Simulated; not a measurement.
# SnGeTe3: one candidate of a structure search, part 4 of 4

Where does this trial cell of SnGeTe3 go when cell and atoms are let free?

DFT PBE, scalar-relativistic, plane waves, PAW. Earlier steps stand in the parts before.

## 5. The same system, input altered

The input, input.yaml:

```yaml
crystal:
  lattice:
    - [2.9221869554, -5.4649147298, 0.0]
    - [2.9221869554, 5.4649147298, 0.0]
    - [0.0, 0.0, 6.1434803493]
  atoms:
    - { symbol: Sn, position: [0.0, 0.0, 0.0] }
    - { symbol: Ge, position: [0.5, 0.5, 0.5] }
    - { symbol: Te, position: [0.0, 0.0, 0.5] }
    - { symbol: Te, position: [0.0, 0.5, 0.0] }
    - { symbol: Te, position: [0.5, 0.0, 0.0] }
basis:
  ecutwfc: 420
kpoints:
  mp_grid: { grid: [8, 8, 6] }
hamiltonian:
  xc: pbe
  pseudopotentials: { kind: nc }
scf:
  occupations: { method: gaussian, width: 0.1 }
  max_iter: 80
output:
  forces: true
  eigenvalues: true
  stress: true
magnetization:
  spin_polarized: true
  spin_orbit: true
```

Launch:

```bash
$ dft run input.yaml --threads 1 --pin off --max-ram 2560MiB --backend cpu --events-out ev --progress --plain --runs-dir out
```

Standard output:

```text
Error: 2 input errors — fix all and re-run
  1. inconsistent input (magnetization.spin_orbit, magnetization.noncollinear): true requires noncollinear: true — spin–orbit coupling acts on 2-spinor wavefunctions; set both flags
  2. inconsistent input (magnetization.spin_orbit, hamiltonian.pseudopotentials.kind): true requires a fully-relativistic hamiltonian.pseudopotentials.kind (nc_fr or paw_fr), or kind: all_electron without datasets and paw, which then solves Dirac's equation on LAPW. paw_fr resolves this project's PAW files (source: dft) by j as it reads them
```

Run time: 0.04 s. Hardware: 1 thread of Intel Xeon at 2.50GHz (Skylake/Cascade Lake), shared host; peak memory 0.038 GiB.

## 6. Diagnosis

The run ended at the input check. Its message: «2 input errors — fix all and re-run 1. inconsistent input (magnetization.spin_orbit, magnetization.noncollinear): true requires noncollinear: true — spin–orbit coupling acts on 2-spinor wavefunctions; set both flags»

The suspect setting: magnetization.spin_orbit is true. Spin-orbit coupling was asked of a set-up that can't carry it.

What to do: delete magnetization.spin_orbit (the default then holds).

## 7. Outcome

What follows sums up all 4 parts. Changes of volume or cell count from the first structure of part 1.

| quantity | value |
| --- | --- |
| symmetry at the end (tolerance 0.05 Å) | space group Cmmm (No. 65) |
| conventional cell | a = 5.844 Å, b = 10.930 Å, c = 6.143 Å, α = 90.00°, β = 90.00°, γ = 90.00° |
| volume | 39.24 Å³/atom |
| energy over the elements, grey Sn | +0.36 eV/atom |
| gap on the mesh | none (metal) |

What this shows: The space group Cmmm (No. 65) is kept, and the volume per atom grows by 60.5 % from the first guess. With a positive formation energy it can't be a ground state. No finished test with a distortion of lower symmetry is shown, so the end may be a saddle point. Unless an input says otherwise, spin-orbit coupling is left out for Te.
